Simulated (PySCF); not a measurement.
# C₆H₇O+: a tour of settings, part 2 of 2

PySCF 2.14.0. Atoms count from 0.

## 5. NMR shieldings: PBE0/pcSseg-1

Job settings and geometry (Å):

```
{"job": {"kind": "nmr", "xc": "PBE0", "basis": "pcSseg-1", "pop": true, "scf": {"max_cycle": 68}}, "charge": 1, "multiplicity": 1}
C     -2.193500     0.737344     0.241556
C     -1.315817    -0.611492    -0.932263
C     -0.130436    -0.441814    -0.345158
C      1.028328    -0.572132    -0.032407
C      2.442368    -0.778818     0.332982
C      2.717255     0.580718     0.235061
O      2.807715     1.694915     0.123472
H     -3.249234     0.792653    -0.006931
H     -1.752110     1.719876     0.096011
H     -2.098713     0.461159     1.288360
H     -1.614037    -0.018791    -1.713667
H     -1.998358    -1.274849    -0.530302
H      2.572447    -1.198521     1.338200
H      2.985956    -1.401992    -0.387959
```

With the program's defaults for keys left out, this is: GIAO PBE0/pcSseg-1 NMR shielding, non-relativistic, gas phase.

Standard output:

```text
final grid: 116064 points
cycle   1  E = -307.0500727970  dE =  1.521e+00  |g| = 7.879e-01  |ddm| = 3.733e+00
cycle   2  E = -306.4770539903  dE =  5.730e-01  |g| = 1.889e+00  |ddm| = 1.756e+00
cycle   3  E = -307.1939181733  dE = -7.169e-01  |g| = 1.505e-01  |ddm| = 1.214e+00
cycle   4  E = -307.1977651770  dE = -3.847e-03  |g| = 1.000e-01  |ddm| = 2.414e-01
cycle   5  E = -307.2001191324  dE = -2.354e-03  |g| = 1.121e-02  |ddm| = 1.117e-01
cycle   6  E = -307.2001361880  dE = -1.706e-05  |g| = 7.273e-03  |ddm| = 3.251e-02
cycle   7  E = -307.2001482981  dE = -1.211e-05  |g| = 2.445e-03  |ddm| = 8.896e-03
cycle   8  E = -307.2001496935  dE = -1.395e-06  |g| = 6.526e-04  |ddm| = 2.793e-03
cycle   9  E = -307.2001498062  dE = -1.127e-07  |g| = 2.282e-04  |ddm| = 1.001e-03
cycle  10  E = -307.2001498190  dE = -1.283e-08  |g| = 9.785e-05  |ddm| = 3.560e-04
cycle  11  E = -307.2001498219  dE = -2.864e-09  |g| = 2.892e-05  |ddm| = 1.391e-04
cycle  12  E = -307.2001498221  dE = -2.306e-10  |g| = 8.136e-06  |ddm| = 3.745e-05
converged SCF energy = -307.2001498221

GIAO shielding tensors (ppm)
atom      isotropic    diamagn.    paramagn.     s11        s22        s33       span
  0 C      115.508     249.458    -133.950     68.896     87.803    189.824    120.928
  1 C      181.119     253.341     -72.222    167.867    177.983    197.508     29.641
  2 C       64.543     263.757    -199.213    -45.815     -8.751    248.196    294.012
  3 C      125.209     271.045    -145.836     45.645    101.511    228.472    182.827
  4 C      175.020     257.738     -82.718    166.440    170.456    188.165     21.724
  5 C       20.620     262.680    -242.059    -94.380    -61.146    217.387    311.768
  6 O      -58.832     397.972    -456.803   -241.558    -40.470    105.533    347.091
  7 H       28.142      28.067       0.075     24.953     25.356     34.116      9.163
  8 H       28.225      31.460      -3.236     25.601     26.488     32.586      6.985
  9 H       28.427      31.013      -2.585     25.785     26.635     32.862      7.077
 10 H       30.186      30.493      -0.307     25.041     28.463     37.054     12.012
 11 H       29.692      29.865      -0.173     24.322     28.096     36.656     12.334
 12 H       26.111      26.620      -0.509     21.767     23.905     32.660     10.894
 13 H       26.150      25.295       0.855     21.277     23.910     33.264     11.987
```

Wall time 20 s (1 thread of Arm Neoverse V1, shared host).

It converged, yet the result is unsound: one atom of the first bond was moved so that the bond is 1.3 times as long. Its HOMO lies at -11.43 eV, against -10.49 eV in step 2 (BHandHLYP/pcSseg-1), a different level, so the two don't compare directly.

## 6. Ultraviolet spectrum: BLYP/STO-3G

Settings changed since step 5:

```diff
@@ -1,4 +1,4 @@
-{"job": {"kind": "nmr", "xc": "PBE0", "basis": "pcSseg-1", "pop": true, "scf": {"max_cycle": 68}}, "charge": 1, "multiplicity": 1}
+{"job": {"kind": "uv", "xc": "BLYP", "basis": "STO-3G", "nstates": 6, "ntriplets": 5, "tda": true, "scf": {"damp": 0.1}}, "charge": 1, "multiplicity": 1}
 C     -2.193500     0.737344     0.241556
-C     -1.315817    -0.611492    -0.932263
+C     -1.518359    -0.300222    -0.661382
 C     -0.130436    -0.441814    -0.345158
```

With the program's defaults for keys left out, this is: TDA BLYP/STO-3G, vertical, gas phase, core orbitals frozen in the response.

Standard output:

```text
damping 0.10 in the first 6 cycles
final grid: 116064 points
cycle   1  E = -303.5237838688  dE =  1.475e+00  |g| = 7.184e-01  |ddm| = 5.180e+00
cycle   2  E = -302.6845054252  dE =  8.393e-01  |g| = 1.980e+00  |ddm| = 2.528e+00
cycle   3  E = -301.3973965977  dE =  1.287e+00  |g| = 2.383e+00  |ddm| = 4.453e+00
cycle   4  E = -287.7293395966  dE =  1.367e+01  |g| = 5.984e+00  |ddm| = 1.157e+01
cycle   5  E = -260.8680385906  dE =  2.686e+01  |g| = 4.625e+00  |ddm| = 1.843e+01
cycle   6  E = -232.4022862081  dE =  2.847e+01  |g| = 3.203e+00  |ddm| = 2.345e+01
cycle   7  E = -213.6219153311  dE =  1.878e+01  |g| = 2.523e+00  |ddm| = 2.853e+01
cycle   8  E = -241.3079028388  dE = -2.769e+01  |g| = 7.249e+00  |ddm| = 2.895e+01
cycle   9  E = -237.9685430310  dE =  3.339e+00  |g| = 5.619e+00  |ddm| = 1.601e+00
cycle  10  E = -236.3663477721  dE =  1.602e+00  |g| = 4.603e+00  |ddm| = 9.078e-01
[... 60 cycles left out ...]
cycle  71  E = -236.3062470304  dE = -2.270e+01  |g| = 4.600e+00  |ddm| = 2.935e+01
cycle  72  E = -236.4405820941  dE = -1.343e-01  |g| = 4.654e+00  |ddm| = 8.465e-02
cycle  73  E = -235.6608326351  dE =  7.797e-01  |g| = 4.330e+00  |ddm| = 5.593e-01
cycle  74  E = -234.7706022461  dE =  8.902e-01  |g| = 4.041e+00  |ddm| = 7.948e-01
cycle  75  E = -234.7739065298  dE = -3.304e-03  |g| = 4.042e+00  |ddm| = 3.361e-03
cycle  76  E = -234.2198961642  dE =  5.540e-01  |g| = 3.876e+00  |ddm| = 6.006e-01
cycle  77  E = -234.6639202667  dE = -4.440e-01  |g| = 4.010e+00  |ddm| = 4.882e-01
cycle  78  E = -234.5888452193  dE =  7.508e-02  |g| = 3.986e+00  |ddm| = 7.843e-02
cycle  79  E = -213.6151834741  dE =  2.097e+01  |g| = 2.514e+00  |ddm| = 2.926e+01
cycle  80  E = -234.8265515181  dE = -2.121e+01  |g| = 4.058e+00  |ddm| = 2.930e+01
SCF not converged, last energy = -234.8265515181
```

Wall time 24 s (1 thread of Arm Neoverse V1, shared host).

Why it failed: After 80 cycles the gradient is still 4.1e+00. Numbers printed on the way are no properties of the molecule.

## 7. Run by run: NMR shifts

Isotropic shieldings (ppm) of some atoms, chosen among heavy atoms and hydrogens apart, means over like atoms, with basis size and wall time:

```tsv
run	C5	C2	C3	C0	H12	H7	O6	functions	time
BHandHLYP/pcSseg-1 in chloroform	22.9	64.5	127.7	171.6	26.38	30.36	-32.9	154	16 s
PBE/6-31G* in dimethylsulfoxide	48.4	85.4	137.9	178.6	26.83	30.88	6.5	112	9.7 s
```

## 8. Outcome

What follows sums up all 2 parts.

| quantity | value |
| --- | --- |
| 13C shifts against TMS (BHandHLYP/pcSseg-1, chloroform) | 164.3, 122.7, 59.5, 15.6, 14.7, 8.1 ppm |
| 1H shifts against TMS (BHandHLYP/pcSseg-1, chloroform, means over atoms taken as alike) | 5.50, 2.84, 1.52 ppm |
| shieldings of O (BHandHLYP/pcSseg-1, chloroform) | O6 -32.9 ppm |
| range of the shielding of O6 | -32.9 to 6.5 ppm |
| property runs in this session | 5, of which 1 failed and 2 gave unsound results |

In words: Single values in the summary come from the first sound run of each kind (BHandHLYP/pcSseg-1), which need not be the best level. At BHandHLYP/pcSseg-1: Shielding is most anisotropic at O6 (span 450 ppm, paramagnetic term -431 ppm). Across the 2 runs the shielding of O6 moves most, between -32.9 (BHandHLYP/pcSseg-1 in chloroform) and 6.5 ppm (PBE/6-31G* in dimethylsulfoxide).
